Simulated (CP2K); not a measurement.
# CH2FNSSi (SMILES FC1=N[SiH2]S1): MNDOD

What is the energy difference between two shapes of CH2FNSSi at MNDOD? 

Program for the calculation: CP2K 2026.2.

### 1 The structure to begin with

CH2FNSSi has 7 atoms, charge 0, and is taken as a singlet. As SMILES, `FC1=N[SiH2]S1`. Geometry: relaxed at PBE0-D4/def2-TZVP.

Bond lengths: F1–C2 1.316 Å, C2–N3 1.264 Å, N3–Si4 1.755 Å, C2–S5 1.779 Å, Si4–S5 2.172 Å, Si4–H6 1.478 Å, Si4–H7 1.478 Å. Some angles: F1–C2–N3 124.1°, F1–C2–S5 117.1°, N3–C2–S5 118.7°, C2–N3–Si4 91.5°, N3–Si4–S5 83.4°, C2–S5–Si4 66.4°, N3–Si4–H6 115.0°, N3–Si4–H7 115.0°, S5–Si4–H6 114.2°, S5–Si4–H7 114.2°.

### 2 A single-point energy at MNDOD

Input file molecule.inp:

```
&FORCE_EVAL
  METHOD Quickstep
  &DFT
    # Quickstep
    &QS
      METHOD MNDOD
      EPS_DEFAULT 1.0E-10
      &SE
        &COULOMB
          CUTOFF [angstrom] 50
          RC_RANGE [angstrom] 0
        &END
        &EXCHANGE
          CUTOFF [angstrom] 50
          RC_RANGE [angstrom] 0
        &END
      &END
    &END
    &POISSON
      PERIODIC NONE
      POISSON_SOLVER ANALYTIC
    &END
    # self-consistent field
    &SCF
      SCF_GUESS ATOMIC
      EPS_SCF 1.0E-07
      MAX_SCF 30
      &OT
        MINIMIZER DIIS
        PRECONDITIONER FULL_SINGLE_INVERSE
      &END
      &OUTER_SCF
        EPS_SCF 1.0E-07
        MAX_SCF 8
      &END
    &END
    # extra output
    &PRINT
      &MOMENTS
        PERIODIC F
        REFERENCE COM
        MAX_MOMENT 1
      &END
      &MO_CUBES
        NLUMO 1
        NHOMO -1
        WRITE_CUBE F
      &END
      &HIRSHFELD OFF
      &END
    &END
  &END
  # structure
  &SUBSYS
    &CELL
      ABC 18.8 19.7 19.1
      PERIODIC NONE
    &END
    &COORD
      F      1.147800    -1.939300     1.137100
      C      0.551100    -0.929900     0.538600
      N     -0.672300    -0.915900     0.221400
      Si    -0.525200     0.696600    -0.454900
      S      1.547900     0.494500     0.161700
      H     -1.272100     1.746800     0.268200
      H     -0.716300     0.779100    -1.917900
    &END
    &TOPOLOGY
      &CENTER_COORDINATES
      &END
    &END
  &END
&END

&GLOBAL
  PROJECT_NAME molecule
  RUN_TYPE ENERGY
  PRINT_LEVEL MEDIUM
&END
```

Started as:

```sh
$ OMP_NUM_THREADS=1 cp2k.psmp molecule.inp > molecule.out
```

Log:

```text
CP2K| version string:                                       CP2K version 2026.2
[...]
 GLOBAL| Method name                                                        CP2K
[...]
 GLOBAL| Run type                                                         ENERGY
[...]
                             - Atoms:                                          7
[...]
                             - Spherical basis functions:                     32
[...]
 Number of electrons:                                                         28
[...]
     1 OT DIIS     0.80E-01    0.0     0.32346742       -35.6373141498 -3.56E+01
[...]
    22 OT DIIS     0.80E-01    0.0     0.00000008       -41.0159037237 -1.11E-12
  *** SCF run converged in    22 steps ***
  Core-core repulsion energy [eV]:                           1915.66160336945768
  Core Hamiltonian energy [eV]:                             -1833.85437806867458
  Two-electron integral energy [eV]:                        -2395.81345149787558
  Electronic energy [eV]:                                   -3031.76110381761237
  Total energy [eV]:                                        -1116.09950044815469
  Atomic reference energy [eV]:                              1116.28177453095122
  Heat of formation [kcal/mol]:                                 4.20334053787387
[...]
 SE_DIPOLE| Moment [Debye]         -0.18909436      -1.57730866       0.65010856
 SE_DIPOLE| Derivative [a.u.]       0.00000000       0.00000000       0.00000000
 *** WARNING in qs_scf_post_se.F:140 :: Printing of MO cube files not ***
 *** implemented for Semi-Empirical method.                           ***
 ENERGY| Total FORCE_EVAL ( QS ) energy [hartree]            -41.015903723663151
[...]
```

Wall time 1.1 s (1 thread of Intel Xeon 6975P-C (Granite Rapids), shared host); peak memory 0.19 GiB.

### 3 The distorted shape at the same level

Input file run.inp:

```
&GLOBAL
  PROJECT_NAME run
  RUN_TYPE ENERGY
  PRINT_LEVEL MEDIUM
&END GLOBAL

&FORCE_EVAL
  METHOD Quickstep
  &DFT
    &QS
      METHOD MNDOD
      EPS_DEFAULT 1.0E-10
      &SE
        &COULOMB
          CUTOFF [angstrom] 50
          RC_RANGE [angstrom] 0
        &END COULOMB
        &EXCHANGE
          CUTOFF [angstrom] 50
          RC_RANGE [angstrom] 0
        &END EXCHANGE
      &END SE
    &END QS
    &POISSON
      PERIODIC NONE
      POISSON_SOLVER ANALYTIC
    &END POISSON
    &SCF
      SCF_GUESS ATOMIC
      EPS_SCF 1.0E-07
      MAX_SCF 30
      &OT
        MINIMIZER DIIS
        PRECONDITIONER FULL_SINGLE_INVERSE
      &END OT
      &OUTER_SCF
        EPS_SCF 1.0E-07
        MAX_SCF 8
      &END OUTER_SCF
    &END SCF
    &PRINT
      &MOMENTS
        PERIODIC F
        REFERENCE COM
        MAX_MOMENT 1
      &END MOMENTS
      &MO_CUBES
        NLUMO 1
        NHOMO -1
        WRITE_CUBE F
      &END MO_CUBES
      &HIRSHFELD OFF
      &END HIRSHFELD
    &END PRINT
  &END DFT
  &SUBSYS
    &CELL
      ABC 18.9 19.7 19
      PERIODIC NONE
    &END CELL
    &COORD
      F      1.182273    -1.994774     1.140756
      C      0.592701    -0.955642     0.540223
      N     -0.693333    -0.947010     0.275749
      Si    -0.560978     0.745200    -0.488096
      S      1.591316     0.539362     0.096607
      H     -1.294220     1.699082     0.264268
      H     -0.729793     0.852256    -1.852982
    &END COORD
    &TOPOLOGY
      &CENTER_COORDINATES
      &END CENTER_COORDINATES
    &END TOPOLOGY
  &END SUBSYS
&END FORCE_EVAL
```

Started as:

```sh
$ OMP_NUM_THREADS=1 cp2k.psmp run.inp > run.out
```

Log:

```text
CP2K| version string:                                       CP2K version 2026.2
[...]
 GLOBAL| Method name                                                        CP2K
[...]
 GLOBAL| Run type                                                         ENERGY
[...]
                             - Atoms:                                          7
[...]
                             - Spherical basis functions:                     32
[...]
 Number of electrons:                                                         28
[...]
     1 OT DIIS     0.80E-01    0.0     0.32047996       -35.8157407518 -3.58E+01
[...]
    24 OT DIIS     0.80E-01    0.0     0.00000008       -41.0321125885 -1.22E-12
  *** SCF run converged in    24 steps ***
  Core-core repulsion energy [eV]:                           1869.79701915657165
  Core Hamiltonian energy [eV]:                             -1829.36770194423320
  Two-electron integral energy [eV]:                        -2313.93976660547060
  Electronic energy [eV]:                                   -2986.33758524696850
  Total energy [eV]:                                        -1116.54056609039662
  Atomic reference energy [eV]:                              1116.28177453095122
  Heat of formation [kcal/mol]:                                -5.96787560791911
[...]
 SE_DIPOLE| Moment [Debye]          0.13686242      -2.03299318       1.15252603
 SE_DIPOLE| Derivative [a.u.]       0.00000000       0.00000000       0.00000000
 *** WARNING in qs_scf_post_se.F:140 :: Printing of MO cube files not ***
 *** implemented for Semi-Empirical method.                           ***
 ENERGY| Total FORCE_EVAL ( QS ) energy [hartree]            -41.032112588473815
[...]
```

Run time: 1.2 s. Hardware: 1 thread of Intel Xeon 6975P-C (Granite Rapids), shared host; peak memory 0.19 GiB.

### 4 Summary of results

Level: MNDOD.

```
                              quantity          value
             first shape: total energy   -41.01590 Eh
            first shape: dipole moment         1.72 D
        first shape: heat of formation   4.2 kcal/mol
         distorted shape: total energy   -41.03211 Eh
        distorted shape: dipole moment         2.34 D
    distorted shape: heat of formation  -6.0 kcal/mol
energy change with the atoms displaced      -0.441 eV
```

**Reading.** With the atoms displaced the energy falls by 0.44 eV (42.6 kJ/mol). The first shape isn't relaxed at this level, so the change isn't measured from a minimum.
